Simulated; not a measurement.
# VCoO3: what a guessed cell relaxes into, part 3 of 3

The task: take a trial cell of VCoO3 to zero force and stress.

DFT PBE, scalar-relativistic, plane waves, PAW. Earlier steps stand in the parts before.

### Step 4. Final relaxation

The end of the coarse run is made exact in the group found at a tolerance of 0.06 Å and reduced to its primitive cell.

Contents of input.yaml:

```yaml
crystal:
  lattice:
    - [3.6423079031, 0.0, 0.0]
    - [0.0, 3.6423079031, 0.0]
    - [0.0, 0.0, 5.3493236432]
  atoms:
    - { symbol: V, position: [0.5, 0.5, 0.5], spin: 2.45 }
    - { symbol: Co, position: [0.0, 0.0, 0.5], spin: 0.56 }
    - { symbol: O, position: [0.0, 0.0, 0.2038344979] }
    - { symbol: O, position: [0.0, 0.0, 0.7961655021] }
    - { symbol: O, position: [0.5, 0.5, 0.0], spin: -1.45 }
basis:
  ecutwfc: 420
kpoints:
  mp_grid: { grid: [10, 10, 8] }
hamiltonian:
  xc: pbe
scf:
  occupations: { method: gaussian, width: 0.1 }
output:
  forces: true
  stress: true
  eigenvalues: true
  populations: true
magnetization:
  spin_polarized: true
relax:
  adjacent_minimum: "off"
  f_tol: 0.01
  max_steps: 80
  cell: { stress_tol: 0.05 }
```

Run with:

```bash
> dft run input.yaml --threads 1 --pin off --max-ram 2560MiB --backend cpu --events-out ev --progress --plain --runs-dir out
```

What it wrote:

```text
Warning: RAYON_NUM_THREADS=1 ignored (pool sized by the plan → 1); use --threads N
Engine: dft, aarch64-unknown-linux-gnu
Pseudopotentials: kind: paw
Pseudopotential: V, paw, valence charge 13, recommended cutoff 420 eV (normal), V.paw
Pseudopotential: Co, paw, valence charge 17, recommended cutoff 420 eV (normal), Co.paw
Pseudopotential: O, paw, valence charge 6, recommended cutoff 420 eV (normal), O.paw
Functional definition: PBE
  parameter kappa = 0.804
  parameter beta = 0.06672455060314922
  exchange = pbe_x(kappa = kappa, mu = beta*pi^2/3)
  correlation = pbe_c(beta = beta)
Crystal: 5 atoms, lattice volume = 70.966 Å³
Basis set: ecut = 420 eV, 1393 PW (Γ), exchange–correlation on 50×50×72 points (8 copies of the dense FFT grid, shifted against one another)
Bands: 32, of which v1, the nominal top of the filled ones, is band 24 counted from 1 (23 counted from 0)
Symmetry: 16 space group operations
Space group: P4/mmm (ITA 123), of the structure as read, at distance tolerance 4.1e-5 Å
Magnetic group: BNS 123.339 (UNI 999), of the structure as read, at distance tolerance 4.1e-5 Å
k-points: 105 of 800
Non-local potential: V, projectors of the file, l = 0: 3, l = 1: 2, l = 2: 3, l = 3: 1
Non-local potential: Co, projectors of the file, l = 0: 3, l = 1: 2, l = 2: 3, l = 3: 1
Non-local potential: O, projectors of the file, l = 0: 2, l = 1: 2, l = 2: 1
PAW form: soft (Blöchl's): semilocal exchange-correlation on the pseudo side does not see the compensation charge
PAW one-centre angular grid: V, 590 points (default); XC on 64 Gauss nodes
PAW one-centre angular grid: Co, 590 points (default); XC on 64 Gauss nodes
PAW one-centre angular grid: O, 110 points (default); XC on 64 Gauss nodes
Initial density: superposition of atomic densities (chi_scale 0.1, normalization cell, long waves kept (reshape's long-wave potential 0.48 eV rms))
Starting moments: Σ|m| = 4.46 μB on 3 of 5 sites
Initial wavefunctions: pseudopotential atomic-orbital guess
Functional: x = pbe(κ = 0.804, μ = 0.2195149727645171), c = pbe(β = 0.06672455060314922)
SCF iter   1: F=—  HF=-9731.838429 eV  |F-HF|=—  |Δ(HF+E_count)|=         —  Δρ=1.64e-1 (↑1.64e-1 ↓1.25e-1)  dr2=9.39e1  dr2_m=1.07e0  M=1.575 μB ∫|m|=5.444 μB  β_m=0.30  ethr=3.10e-3  ⟨swp⟩=5.3  Hψ=28369  notcnv=0
Mixer restart at iter 1: flushing history
preconditioner: auto → Kerker (q_TF=auto, 2.556 Å⁻¹)  [metal: Δε(μ)=0.002 eV  Ē_g=6.965 eV  σ=0.100 eV  W_gap=0.01  n_scr=20 (ndim 8)  ℏωp=24.9 eV  f_vac=0.023  D(μ)=4.78/eV (n_scr^D=48)]
spin=Collinear: Kerker preconditioning applied to the charge; magnetization (m = ρ↑ − ρ↓) channel mixes plain (no charge-response kernel on spin).
SCF iter   2: F=—  HF=-9733.610605 eV  |F-HF|=—  |Δ(HF+E_count)|=    1.77e0  Δρ=7.47e-2 (↑7.47e-2 ↓4.24e-2)  dr2=2.11e1  dr2_m=5.72e-1  M=1.796 μB ∫|m|=5.755 μB  β_m=0.36  ethr=3.10e-3  ⟨swp⟩=3.0  Hψ=16036  notcnv=0  defer=302
SCF iter   3: F=—  HF=-9732.060616 eV  |F-HF|=—  |Δ(HF+E_count)|=    1.55e0  Δρ=4.52e-2 (↑4.52e-2 ↓3.11e-2)  dr2=1.07e1  dr2_m=3.01e-1  M=1.987 μB ∫|m|=5.922 μB  β_m=0.46  ethr=3.10e-3  ⟨swp⟩=2.8  Hψ=13099  notcnv=0  defer=294
SCF iter   4: F=—  HF=-9730.436182 eV  |F-HF|=—  |Δ(HF+E_count)|=    1.62e0  Δρ=2.54e-2 (↑2.53e-2 ↓2.54e-2)  dr2=2.56e0  dr2_m=2.41e-2  M=2.000 μB ∫|m|=5.667 μB  β_m=0.52  ethr=3.10e-3  ⟨swp⟩=2.6  Hψ=12868  notcnv=0  defer=279
SCF iter   5: F=—  HF=-9730.230759 eV  |F-HF|=—  |Δ(HF+E_count)|=   2.05e-1  Δρ=2.34e-2 (↑2.34e-2 ↓1.09e-2)  dr2=7.28e-1  dr2_m=9.56e-2  M=2.000 μB ∫|m|=5.370 μB  β_m=0.71  ethr=3.10e-3  ⟨swp⟩=2.1  Hψ=12710  notcnv=0  defer=277
SCF iter   6: F=—  HF=-9730.649666 eV  |F-HF|=—  |Δ(HF+E_count)|=   4.19e-1  Δρ=1.70e-2 (↑1.70e-2 ↓9.18e-3)  dr2=2.72e-1  dr2_m=4.29e-2  M=2.000 μB ∫|m|=4.921 μB  β_m=0.84  ethr=1.52e-3  ⟨swp⟩=2.3  Hψ=11308  notcnv=0  defer=275
SCF iter   7: F=—  HF=-9730.718183 eV  |F-HF|=—  |Δ(HF+E_count)|=         —  Δρ=6.36e-3 (↑6.36e-3 ↓5.72e-3)  dr2=9.98e-2  dr2_m=2.42e-3  M=2.000 μB ∫|m|=4.816 μB  β_m=0.84  ethr=5.68e-4  ⟨swp⟩=2.5  Hψ=13252  notcnv=0  defer=236
[... 54 lines left out ...]
at 4 of the mixer's solves, the last at iteration 45, it left a direction of its history that read negative out of its fit and stepped the other way along it
SCF 1 converged in 58 iterations: F = -9730.728845 eV  dr2 = 2.35e-8
relax step   1: F+E_penalty+E_count = -9730.72884537 eV  Δ(F+E_penalty+E_count) = +0.000e0 eV  max|allowed force component| = 5.032e-2 eV/Å  Δτ_max = 0.0000 Å  P = +0.143 GPa  Ω = 70.966 Å³  (58 SCF iters, dr2 threshold 1.00e-7 eV, accepted)
[... 19 lines left out ...]
relax step   2: F+E_penalty+E_count = -9730.72889539 eV  Δ(F+E_penalty+E_count) = -5.002e-5 eV  max|allowed force component| = 1.788e-2 eV/Å  Δτ_max = 0.0026 Å  P = +0.007 GPa  Ω = 71.087 Å³  energy of the carried Pulay correction = -4.495e-4 eV  (11 SCF iters, dr2 threshold 1.95e-7 eV, accepted)
[... 57 lines left out ...]
relax step   5: F+E_penalty+E_count = -9730.72847882 eV  Δ(F+E_penalty+E_count) = +4.450e-5 eV  max|allowed force component| = 5.868e-5 eV/Å  Δτ_max = 0.0000 Å  P = -0.001 GPa  Ω = 71.238 Å³  energy of the carried Pulay correction = -1.010e-3 eV  (11 SCF iters, dr2 threshold 1.93e-8 eV, accepted)
[... 66 lines left out ...]
relax step   6: F+E_penalty+E_count = -9730.72944784 eV  Δ(F+E_penalty+E_count) = -9.690e-4 eV  max|allowed force component| = 2.502e-4 eV/Å  Δτ_max = 0.0000 Å  P = +0.023 GPa  Ω = 71.238 Å³  stress off target by 3.90e-2 GPa  SCF on the basis re-selected at this cell (its energy is not comparable with the rows above)  (59 SCF iters)
[... 1 line left out ...]
SCF converged after 59 iterations
Magnetization: 2.0000 μB (25.0000 up, 23.0000 down)
Absolute magnetization: 4.7866 μB (∫|ρ↑−ρ↓|, with the PAW one-centre terms)
Spin contamination: 1.2073 ħ² per cell (⟨S²⟩ above its minimum at these occupations)
Per-site moments (μB) at R_I (Å): [(2.2307203050862183, 1.0658615057123113), (0.5291204130351278, 0.6530913637845707), (0.047187791103206936, 0.6530913637845707), (0.047187791103206964, 0.6530913637845712), (-1.3188217618414793, 1.100333778244908)]
Free energy (F): -9730.729448 eV
Harris-Foulkes:  -9730.729448 eV  (|F-HF|=3.64e-12)
Internal energy: -9730.696870 eV  (E = F + TS)
E sigma→0 (E₀):  -9730.713159 eV
Entropy (-TS):   -0.032577 eV (-6.515 meV/atom)
Fermi energy:    6.091818 eV
--- Per-component energies (eV) ---
  E_band       = -791.811750
  E_kinetic    = 1296.114204
  E_local      = -7060.965151  (includes V_loc(G=0)·N_el)
  E_nonlocal   = 553.230283
  E_hartree    = 2924.432197
  E_xc         = -502.265467
  E_vxc        = -641.163581  (∫ρ·V_xc dr)
  E_paw        = -3097.821393  (= ΣΔE_a)
  E_vpaw       = -787.899008  (= ΣTr[D̂ρ^β])
  E_aug_tail   = 0.007098  (compensation charges beyond the density's cutoff)
  E_ewald      = -3843.428641
  E_smearing   = -0.032577  (= −TS)
  E_closure    = -0.000000  (closes the sum)
  Σ components = -9730.729448   (vs F -9730.729448, Δ=0.00e0)
--- Forces (eV/Å), atoms counted from 1 ---
  atom   1  V      0.00000000     0.00000000     0.00000000
  atom   2  Co     0.00000000    -0.00000000     0.00000000
  atom   3  O      0.00000000     0.00000000     0.00025017
  atom   4  O      0.00000000     0.00000000    -0.00025017
  atom   5  O      0.00000000     0.00000000     0.00000000
  max |Σ_I F_I| component: 3.31e-29 eV/Å
--- Stress (GPa, compression-positive) ---
        0.014827       0.000000       0.000000
        0.000000       0.014827       0.000000
        0.000000       0.000000       0.039041
  P = ⅓ Tr σ = 0.0229 GPa (0.229 kbar)
--- Band table (eV; the first three rows and the last of 210) ---
[... 4 lines left out ...]
--- Relaxed structure (5 steps of the walk, 5 accepted, 1 SCFs on fresh bases) ---
  F+E_penalty+E_count = -9730.72944784 eV   max|allowed force component| = 2.502e-4 eV/Å   (the final SCF, on the basis selected at the relaxed cell)
  cell:  # Å, volume = 71.2384 Å³
    - [3.6541958714903244, -9.001164306165878e-35, 0.0]
    - [-9.001164306165878e-35, 3.6541958714903244, 0.0]
    - [0.0, 0.0, 5.3349516520965246]
  atoms:
    - { symbol: V, position: [0.5, 0.5, 0.49999999999999994] }
    - { symbol: Co, position: [1.0756784332578947e-35, -8.30070260600897e-37, 0.49999999999999994] }
    - { symbol: O, position: [4.1342953172094245e-36, -4.347218666521806e-37, 0.20323033942196758] }
    - { symbol: O, position: [4.121385981896813e-36, -3.830845254017359e-37, 0.7967696605780324] }
    - { symbol: O, position: [0.5, 0.5, -1.583439335047598e-23] }
--- Löwdin populations: 5 sites ---
  site symbol       q [e]    m [muB]
     0      V     12.0904     2.6651
     1     Co     16.4592     0.5191
     2      O      6.4338     0.0925
     3      O      6.4338     0.0925
     4      O      6.3316    -1.3898
  spilling = 0.005234 (of n_electrons = 48.000000)
```

Wall time 16 min (1 thread of Arm Neoverse V2, shared host); peak memory 1.3 GiB.

Relaxation path:

```
step  E - E(step 1) (eV/cell)  largest force component (eV/Å)  pressure (GPa)  volume (Å³)
   1                   0.0000                          0.0503            0.14        70.97
   2                  -0.0001                          0.0179            0.01        71.09
   3                   0.0004                          0.0314           -0.09        71.24
   4                   0.0003                          0.0104            0.04        71.23
   5                   0.0004                          0.0001            0.00        71.24
   6                  -0.0006                          0.0003            0.02        71.24
```

Step 1 is the start. Step 6 repeats the geometry before it on a plane-wave basis chosen anew for that cell, so its energy need not be comparable with the rows above.

|  | before | after | change |
| --- | --- | --- | --- |
| a (Å) | 3.642 | 3.654 | +0.3 % |
| b (Å) | 3.642 | 3.654 | +0.3 % |
| c (Å) | 5.349 | 5.335 | -0.3 % |
| volume (Å³/atom) | 14.19 | 14.25 | +0.4 % |
| shortest distance (Å) | 1.584 | 1.583 | -0.1 % |
| space group (0.01 Å) | P4/mmm | P4/mmm | same |

The run keeps the 16 symmetry operations of the start, so it could not have lowered the symmetry.

By site:

```csv
atom,moment in the atom's sphere (μB),Löwdin electrons
V1,2.23,12.09
Co2,0.53,16.46
O3,0.05,6.43
O4,0.05,6.43
O5,-1.32,6.33
```

The Löwdin counts miss 0.25 of the 48 electrons, which the atomic orbitals do not span, so they are no charges.

### Step 5. Summary of results

The summary covers parts 1 to 3. Changes of volume or cell count from the first structure of part 1.

```
                                                              quantity                                                                      value
                                symmetry at the end (tolerance 0.05 Å)                                               space group P4/mmm (No. 123)
                                                     conventional cell  a = 3.654 Å, b = 3.654 Å, c = 5.335 Å, α = 90.00°, β = 90.00°, γ = 90.00°
                                                                volume                                                              14.25 Å³/atom
energy over the elements (uncorrected; H, N, O, F and Cl as molecules)                                                              +0.55 eV/atom
                                                       gap on the mesh                                                               none (metal)
                                                          total moment                                                               2.00 μB/cell
```

The space group P4/mmm (No. 123) is kept, and the volume per atom grows by 19.6 % from the first guess. The formation energy is positive, so the separate elements lie lower. No finished test with a distortion of lower symmetry is shown, so the end may be a saddle point. Without a U such compounds often come out metallic though many are antiferromagnetic insulators. Other magnetic orders were not searched.
